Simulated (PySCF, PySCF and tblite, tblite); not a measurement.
# C5H10OS: a path driven as ring inversion, and NMR exchange

How fast is ring inversion in C5H10OS (`CS[C@H]1CCCO1`), and when do the exchanging lines merge?

Programs: PySCF 2.14.0 with density-fitted response routines of our own, and tblite 0.8.0. All values are computed, except where a source is named. Atoms count from 0 throughout.

## 1. The starting structure

17 atoms, charge 0, multiplicity 1; geometry from: force field or distance geometry start.

Bonds of the start (Å): C0–H7 1.09, C0–H8 1.09, C0–H9 1.09, C0–S1 1.83, C2–C3 1.54, C2–H10 1.09, C2–O6 1.43, C3–C4 1.52, C3–H11 1.09, C3–H12 1.09, C4–C5 1.51, C4–H13 1.09, C4–H14 1.10, C5–H15 1.10, C5–H16 1.09, C5–O6 1.44, S1–C2 1.81.

## 2. GFN2-xTB relaxation, start minimum

What the job is given:

```
{"job": {"xc": "GFN2-xTB", "basis": "xTB", "kind": "relax"}, "charge": 0, "multiplicity": 1}
C      2.940500    -0.176600    -0.024800
S      1.730200     0.752800    -1.026900
C      0.276300     0.476100     0.012400
C     -0.986600     1.029300    -0.672900
C     -2.058900     0.141600    -0.060500
C     -1.357800    -1.193400    -0.005700
O      0.027600    -0.909900     0.262600
H      3.932900    -0.049300    -0.457200
H      2.961500     0.206100     1.000700
H      2.683700    -1.240200    -0.010500
H      0.412000     0.969900     0.975400
H     -0.970900     0.865200    -1.749300
H     -1.151800     2.088100    -0.462100
H     -2.297600     0.489200     0.940400
H     -2.982500     0.121700    -0.652900
H     -1.759000    -1.843200     0.789000
H     -1.406800    -1.715400    -0.959100
```

Launch:

```bash
$ OMP_NUM_THREADS=1 python ens_run.py task.json out
```

One launch serves the whole session.

The program printed:

```text
step      E/eV     max force
  0    -628.90918    0.988
  1    -628.94502    0.419
  2    -628.96113    0.251
  3    -628.96898    0.233
  4    -628.97567    0.206
  5    -628.97944    0.193
  6    -628.98222    0.131
  7    -628.98419    0.094
  8    -628.98584    0.086
  9    -628.98708    0.075
 10    -628.98804    0.079
 11    -628.98897    0.082
 12    -628.99025    0.101
 13    -628.99222    0.111
 14    -628.99494    0.138
 15    -628.99785    0.148
 16    -629.00046    0.125
 17    -629.00294    0.117
 18    -629.00547    0.110
 19    -629.00836    0.149
 20    -629.01196    0.154
 21    -629.01614    0.219
 22    -629.02033    0.208
 23    -629.02385    0.115
 24    -629.02650    0.117
 25    -629.02867    0.131
 26    -629.03053    0.205
 27    -629.03251    0.178
 28    -629.03446    0.110
 29    -629.03725    0.125
 30    -629.03863    0.165
 31    -629.04146    0.176
 32    -629.04312    0.115
 33    -629.04451    0.085
 34    -629.04562    0.078
 35    -629.04677    0.098
 36    -629.04783    0.073
 37    -629.04866    0.063
 38    -629.04938    0.068
 39    -629.05036    0.079
 40    -629.05196    0.099
 41    -629.05374    0.093
 42    -629.05517    0.092
 43    -629.05630    0.091
 44    -629.05751    0.083
 45    -629.05879    0.108
 46    -629.06022    0.082
 47    -629.06166    0.073
 48    -629.06276    0.074
 49    -629.06374    0.088
 50    -629.06483    0.078
 51    -629.06561    0.058
 52    -629.06616    0.055
 53    -629.06667    0.063
 54    -629.06722    0.061
 55    -629.06778    0.074
 56    -629.06836    0.067
 57    -629.06912    0.063
 58    -629.06976    0.067
 59    -629.07057    0.073
 60    -629.07134    0.069
 61    -629.07206    0.062
 62    -629.07276    0.065
 63    -629.07353    0.075
 64    -629.07437    0.083
 65    -629.07424    0.165
 66    -629.07582    0.069
 67    -629.07641    0.051
 68    -629.07725    0.051
 69    -629.07754    0.054
 70    -629.07813    0.071
 71    -629.07858    0.046
 72    -629.07887    0.033
 73    -629.07898    0.026
 74    -629.07904    0.021
 75    -629.07912    0.020
 76    -629.07916    0.023
 77    -629.07921    0.015
 78    -629.07924    0.017
 79    -629.07930    0.021
 80    -629.07937    0.024
 81    -629.07944    0.019
 82    -629.07950    0.019
 83    -629.07956    0.020
 84    -629.07964    0.028
 85    -629.07977    0.036
 86    -629.07995    0.035
 87    -629.08016    0.035
 88    -629.08037    0.033
 89    -629.08055    0.033
 90    -629.08072    0.031
 91    -629.08088    0.030
 92    -629.08103    0.032
 93    -629.08121    0.042
 94    -629.08139    0.046
 95    -629.08155    0.032
 96    -629.08166    0.025
 97    -629.08175    0.025
 98    -629.08186    0.021
 99    -629.08196    0.017
100    -629.08204    0.014
101    -629.08208    0.014
102    -629.08211    0.014
103    -629.08214    0.011
104    -629.08216    0.008
105    -629.08217    0.009
106    -629.08218    0.008
107    -629.08218    0.006
108    -629.08219    0.004
109    -629.08219    0.003
110    -629.08220    0.003
111    -629.08220    0.002
```

Gain 0.173 eV; displacement 0.51 Å root mean square.

## 3. Relaxed scan, ring torsion 1 driven

What the job is given:

```
{"job": {"xc": "GFN2-xTB", "basis": "xTB", "coordinate": [["t", [2, 3, 4, 5], 1.0]], "kind": "drive"}, "charge": 0, "multiplicity": 1}
C      2.827301    -0.303557    -0.139089
S      1.485103     0.358474    -1.159575
C      0.230696     0.584954     0.185298
C     -1.054029     1.171813    -0.422314
C     -2.073240     0.035580    -0.264523
C     -1.176798    -1.168405     0.034253
O     -0.089725    -0.633805     0.767014
H      3.579635    -0.697967    -0.813502
H      3.247141     0.493148     0.469820
H      2.421352    -1.094456     0.485055
H      0.705316     1.212662     0.942753
H     -0.886734     1.419239    -1.469954
H     -1.359852     2.074094     0.103573
H     -2.731849     0.226905     0.582551
H     -2.676253    -0.114923    -1.155956
H     -1.646093    -1.933899     0.651056
H     -0.808968    -1.617827    -0.898025
```

The program printed:

```text
point  coordinate     E/eV
  0     -7.800     -629.07923
  1     -0.100     -629.07435
  2      7.600     -629.07100
  3     15.400     -629.07141
```

The highest point is number 2, 0.2 kcal/mol above the first.

## 4. Relaxed scan, ring torsion 4 driven

What the job is given:

```
{"job": {"xc": "GFN2-xTB", "basis": "xTB", "coordinate": [["t", [5, 6, 2, 3], 1.0]], "kind": "drive"}, "charge": 0, "multiplicity": 1}
C      2.742543    -0.322782    -0.381485
S      1.337331     0.448894    -1.223273
C      0.239924     0.641539     0.263103
C     -1.100288     1.214362    -0.175791
C     -1.828698    -0.056549    -0.610579
C     -1.235922    -1.119570     0.323419
O     -0.023279    -0.586979     0.850076
H      3.405471    -0.707373    -1.148964
H      3.256423     0.419930     0.223673
H      2.364395    -1.130932     0.238108
H      0.797435     1.256738     0.973211
H     -0.993582     1.942206    -0.975810
H     -1.595920     1.678677     0.678449
H     -2.908418     0.018705    -0.509356
H     -1.582085    -0.284440    -1.647061
H     -1.891249    -1.332592     1.174486
H     -1.020296    -2.056698    -0.198585
```

The program printed:

```text
point  coordinate     E/eV
  0     12.200     -629.06797
  1     -1.400     -629.03064
  2    -15.300     -628.99033
  3    -29.100     -628.94471
```

The highest point is number 3, 2.8 kcal/mol above the first.

## 5. Relaxed scan, ring torsion 4 driven

What the job is given:

```
{"job": {"xc": "GFN2-xTB", "basis": "xTB", "coordinate": [["t", [5, 6, 2, 3], 1.0]], "kind": "drive"}, "charge": 0, "multiplicity": 1}
C      2.742296    -0.308653    -0.401981
S      1.326821     0.453939    -1.234784
C      0.238252     0.640743     0.258942
C     -1.106906     1.210082    -0.169521
C     -1.835165    -0.062311    -0.600648
C     -1.231511    -1.125248     0.326527
O     -0.017047    -0.589476     0.845753
H      3.402726    -0.688675    -1.173843
H      3.255188     0.437161     0.200243
H      2.373799    -1.119660     0.219644
H      0.798934     1.256302     0.966272
H     -1.008020     1.939409    -0.969205
H     -1.597640     1.672018     0.688902
H     -2.914285     0.009478    -0.490167
H     -1.596911    -0.287686    -1.639691
H     -1.879822    -1.342964     1.181824
H     -1.016144    -2.060223    -0.199461
```

The program printed:

```text
point  coordinate     E/eV
  0     12.200     -629.06802
  1     -1.400     -629.03077
  2    -15.300     -628.99035
  3    -29.100     -628.94470
```

The highest point is number 3, 2.8 kcal/mol above the first.

## 6. Relaxed scan, ring torsion 4 driven

What the job is given:

```
{"job": {"xc": "GFN2-xTB", "basis": "xTB", "coordinate": [["t", [5, 6, 2, 3], 1.0]], "kind": "drive"}, "charge": 0, "multiplicity": 1}
C      2.739899    -0.296025    -0.423111
S      1.315835     0.462124    -1.245248
C      0.236359     0.641793     0.255951
C     -1.113910     1.206206    -0.162809
C     -1.839540    -0.068511    -0.591469
C     -1.225443    -1.130523     0.329897
O     -0.009939    -0.590500     0.842216
H      3.396728    -0.671788    -1.200086
H      3.253638     0.450859     0.177044
H      2.379081    -1.109684     0.199533
H      0.799141     1.258482     0.960633
H     -1.023311     1.937245    -0.961918
H     -1.601097     1.664449     0.699598
H     -2.918198    -0.001579    -0.473813
H     -1.607207    -0.291120    -1.632452
H     -1.867184    -1.352379     1.189097
H     -1.009506    -2.063711    -0.199072
```

The program printed:

```text
point  coordinate     E/eV
  0     12.200     -629.06802
  1     -1.400     -629.03077
  2    -15.300     -628.99035
  3    -29.100     -628.94470
```

The highest point is number 3, 2.8 kcal/mol above the first.

## 7. Nudged elastic band, leg 1

What the job is given:

```
{"job": {"xc": "GFN2-xTB", "basis": "xTB", "kind": "neb"}, "charge": 0, "multiplicity": 1}
C      2.827301    -0.303557    -0.139089
S      1.485103     0.358474    -1.159575
C      0.230696     0.584954     0.185298
C     -1.054029     1.171813    -0.422314
C     -2.073240     0.035580    -0.264523
C     -1.176798    -1.168405     0.034253
O     -0.089725    -0.633805     0.767014
H      3.579635    -0.697967    -0.813502
H      3.247141     0.493148     0.469820
H      2.421352    -1.094456     0.485055
H      0.705316     1.212662     0.942753
H     -0.886734     1.419239    -1.469954
H     -1.359852     2.074094     0.103573
H     -2.731849     0.226905     0.582551
H     -2.676253    -0.114923    -1.155956
H     -1.646093    -1.933899     0.651056
H     -0.808968    -1.617827    -0.898025
```

The program printed:

```text
image   E - E0 / eV
  0       0.0000
  1       0.0037
  2       0.0095
  3       0.0125
  4       0.0095
  5       0.0056
  6       0.0013
```

The highest point is number 3, 0.3 kcal/mol above the first.

## 8. Saddle search, leg 1

What the job is given:

```
{"job": {"xc": "GFN2-xTB", "basis": "xTB", "kind": "saddle"}, "charge": 0, "multiplicity": 1}
C      2.780523    -0.324474    -0.129157
S      1.364956     0.257887    -1.098486
C      0.242185     0.600801     0.337220
C     -1.064974     1.220767    -0.153523
C     -1.976412    -0.001247    -0.335707
C     -1.186210    -1.153938     0.312240
O     -0.094957    -0.566688     1.001775
H      3.519342    -0.706537    -0.823727
H      3.195144     0.503449     0.441749
H      2.435113    -1.112679     0.534101
H      0.820376     1.231402     1.015210
H     -0.918656     1.779031    -1.075662
H     -1.455227     1.897178     0.607630
H     -2.933725     0.143270     0.161971
H     -2.158716    -0.205305    -1.387948
H     -1.763421    -1.719496     1.044512
H     -0.805341    -1.843420    -0.452197
```

The program printed:

```text
step      E/eV     max force
  0    -629.06966   0.0452
  1    -629.07264   0.0724
  2    -629.07296   0.0256
  3    -629.07301   0.0393
  4    -629.07311   0.0200
  5    -629.07313   0.0037
lowest wavenumbers (cm-1): -56.3 63.0 124.8 141.4 177.3 302.0
```

Point group C1; 1 imaginary mode, 56i cm⁻¹, carried by C4, H14, H13. Steps downhill from it reached both ends.

## 9. Shieldings, start: PBE/pcSseg-1 in tetrahydrofuran

What the job is given:

```
{"job": {"kind": "nmr", "xc": "PBE", "basis": "pcSseg-1", "solvent": "tetrahydrofuran", "pop": false}, "charge": 0, "multiplicity": 1}
C      2.827301    -0.303557    -0.139089
S      1.485103     0.358474    -1.159575
C      0.230696     0.584954     0.185298
C     -1.054029     1.171813    -0.422314
C     -2.073240     0.035580    -0.264523
C     -1.176798    -1.168405     0.034253
O     -0.089725    -0.633805     0.767014
H      3.579635    -0.697967    -0.813502
H      3.247141     0.493148     0.469820
H      2.421352    -1.094456     0.485055
H      0.705316     1.212662     0.942753
H     -0.886734     1.419239    -1.469954
H     -1.359852     2.074094     0.103573
H     -2.731849     0.226905     0.582551
H     -2.676253    -0.114923    -1.155956
H     -1.646093    -1.933899     0.651056
H     -0.808968    -1.617827    -0.898025
```

The program printed:

```text
coarse grid: 14344 points
cycle   1  E = -669.2154213113  dE =  6.440e-01  |g| = 6.865e-01  |ddm| = 3.709e+00
cycle   2  E = -669.0013337180  dE =  2.141e-01  |g| = 1.240e+00  |ddm| = 1.788e+00
cycle   3  E = -669.3096617022  dE = -3.083e-01  |g| = 2.069e-01  |ddm| = 1.344e+00
cycle   4  E = -669.3181782249  dE = -8.517e-03  |g| = 5.833e-02  |ddm| = 2.271e-01
cycle   5  E = -669.3188660968  dE = -6.879e-04  |g| = 1.719e-02  |ddm| = 5.481e-02
cycle   6  E = -669.3189273520  dE = -6.126e-05  |g| = 6.231e-03  |ddm| = 2.389e-02
cycle   7  E = -669.3189360943  dE = -8.742e-06  |g| = 1.571e-03  |ddm| = 8.017e-03
final grid: 132720 points
cycle   8  E = -669.3945141832  dE =  2.880e-06  |g| = 2.267e-02  |ddm| = 3.888e-02
cycle   9  E = -669.3942537466  dE =  2.604e-04  |g| = 4.266e-02  |ddm| = 4.414e-02
cycle  10  E = -669.3946189524  dE = -3.652e-04  |g| = 3.457e-03  |ddm| = 2.949e-02
cycle  11  E = -669.3946213733  dE = -2.421e-06  |g| = 4.526e-04  |ddm| = 3.184e-03
cycle  12  E = -669.3946214168  dE = -4.342e-08  |g| = 1.907e-04  |ddm| = 6.973e-04
cycle  13  E = -669.3946214250  dE = -8.279e-09  |g| = 4.792e-05  |ddm| = 2.237e-04
cycle  14  E = -669.3946214256  dE = -5.200e-10  |g| = 1.303e-05  |ddm| = 5.050e-05
converged SCF energy = -669.3946214256

GIAO shielding tensors (ppm)
atom      isotropic    diamagn.    paramagn.     s11        s22        s33       span
  0 C      163.157     250.956     -87.799    144.512    158.623    186.335     41.823
  1 S      486.206    1058.526    -572.319    284.926    433.861    739.832    454.906
  2 C       84.866     248.433    -163.567     43.907     88.133    122.559     78.652
  3 C      147.221     249.914    -102.692    116.805    153.454    171.405     54.600
  4 C      154.178     250.154     -95.975    127.201    164.478    170.856     43.655
  5 C      111.322     246.302    -134.979     62.388    107.484    164.095    101.707
  6 O      236.924     398.542    -161.618    199.289    225.030    286.454     87.165
  7 H       29.713      28.709       1.004     24.742     26.553     37.845     13.103
  8 H       29.168      29.653      -0.485     23.841     26.915     36.748     12.908
  9 H       29.103      31.286      -2.183     23.137     29.230     34.941     11.805
 10 H       25.828      32.171      -6.343     21.641     25.589     30.254      8.614
 11 H       29.853      30.886      -1.034     24.223     30.496     34.839     10.616
 12 H       29.069      29.930      -0.861     24.001     27.259     35.947     11.947
 13 H       29.773      29.628       0.145     24.631     27.342     37.347     12.716
 14 H       29.697      28.963       0.735     25.642     26.737     36.712     11.070
 15 H       27.454      29.024      -1.570     22.808     26.184     33.369     10.561
 16 H       27.417      30.348      -2.931     22.847     26.679     32.726      9.878
```

Wall time 16 s (1 thread of Arm Neoverse V2, shared host); peak memory 0.72 GiB.

This run: HOMO -5.25 eV, LUMO 0.01 eV; dipole 1.66 D.

## 10. Shieldings, saddle of leg 1: PBE/pcSseg-1 in tetrahydrofuran

What the job is given:

```
{"job": {"kind": "nmr", "xc": "PBE", "basis": "pcSseg-1", "solvent": "tetrahydrofuran", "pop": false}, "charge": 0, "multiplicity": 1}
C      2.747459    -0.362475    -0.143116
S      1.359266     0.335731    -1.074585
C      0.233000     0.654623     0.364641
C     -1.085498     1.234181    -0.143964
C     -1.948825    -0.017840    -0.353216
C     -1.139432    -1.142243     0.320335
O     -0.078082    -0.520480     1.026704
H      3.430839    -0.799127    -0.863426
H      3.242933     0.427411     0.416002
H      2.360766    -1.124741     0.527407
H      0.784535     1.301972     1.049447
H     -0.940883     1.804884    -1.058262
H     -1.513804     1.885608     0.618155
H     -2.927513     0.095184     0.108781
H     -2.086361    -0.229571    -1.411365
H     -1.713834    -1.717679     1.047398
H     -0.724567    -1.825440    -0.430935
```

The program printed:

```text
coarse grid: 14344 points
cycle   1  E = -669.2155727333  dE =  6.414e-01  |g| = 6.846e-01  |ddm| = 3.712e+00
cycle   2  E = -669.0075633939  dE =  2.080e-01  |g| = 1.227e+00  |ddm| = 1.772e+00
cycle   3  E = -669.3094581698  dE = -3.019e-01  |g| = 2.043e-01  |ddm| = 1.333e+00
cycle   4  E = -669.3177368590  dE = -8.279e-03  |g| = 5.836e-02  |ddm| = 2.267e-01
cycle   5  E = -669.3184325546  dE = -6.957e-04  |g| = 1.634e-02  |ddm| = 5.459e-02
cycle   6  E = -669.3184872624  dE = -5.471e-05  |g| = 5.894e-03  |ddm| = 2.221e-02
cycle   7  E = -669.3184950346  dE = -7.772e-06  |g| = 1.486e-03  |ddm| = 7.594e-03
final grid: 132720 points
cycle   8  E = -669.3939648759  dE =  1.485e-06  |g| = 2.255e-02  |ddm| = 4.024e-02
cycle   9  E = -669.3937081706  dE =  2.567e-04  |g| = 4.242e-02  |ddm| = 4.410e-02
cycle  10  E = -669.3940683022  dE = -3.601e-04  |g| = 3.455e-03  |ddm| = 2.942e-02
cycle  11  E = -669.3940707232  dE = -2.421e-06  |g| = 4.593e-04  |ddm| = 3.238e-03
cycle  12  E = -669.3940707678  dE = -4.460e-08  |g| = 1.873e-04  |ddm| = 6.922e-04
cycle  13  E = -669.3940707758  dE = -7.988e-09  |g| = 4.813e-05  |ddm| = 2.196e-04
cycle  14  E = -669.3940707763  dE = -5.307e-10  |g| = 1.136e-05  |ddm| = 4.800e-05
converged SCF energy = -669.3940707763

GIAO shielding tensors (ppm)
atom      isotropic    diamagn.    paramagn.     s11        s22        s33       span
  0 C      164.186     250.909     -86.724    146.570    159.512    186.474     39.904
  1 S      500.943    1058.793    -557.850    300.565    462.602    739.662    439.097
  2 C       84.117     249.361    -165.244     47.979     85.045    119.328     71.349
  3 C      146.614     249.415    -102.801    117.488    150.478    171.877     54.389
  4 C      157.273     250.579     -93.306    126.409    172.447    172.965     46.556
  5 C      111.423     245.397    -133.974     58.577    106.927    168.766    110.189
  6 O      242.717     398.575    -155.858    190.641    241.267    296.242    105.601
  7 H       29.696      28.893       0.803     24.652     26.593     37.842     13.190
  8 H       29.236      29.598      -0.362     23.870     26.860     36.976     13.106
  9 H       29.210      31.281      -2.071     23.158     29.280     35.192     12.033
 10 H       25.843      32.048      -6.205     21.513     25.672     30.342      8.829
 11 H       29.545      30.615      -1.070     24.967     28.641     35.028     10.061
 12 H       29.174      29.982      -0.808     23.477     27.370     36.673     13.196
 13 H       29.617      28.938       0.680     24.734     26.982     37.137     12.403
 14 H       29.552      30.072      -0.520     26.084     26.513     36.059      9.975
 15 H       27.324      28.850      -1.526     22.436     26.301     33.235     10.799
 16 H       27.147      30.147      -3.000     22.950     25.988     32.503      9.553
```

Run time: 15 s. Hardware: 1 thread of Arm Neoverse V2, shared host; peak memory 0.73 GiB.

In short: HOMO -5.24 eV, LUMO 0.03 eV; dipole 1.47 D.

(Part 1 of 2 ends here.)
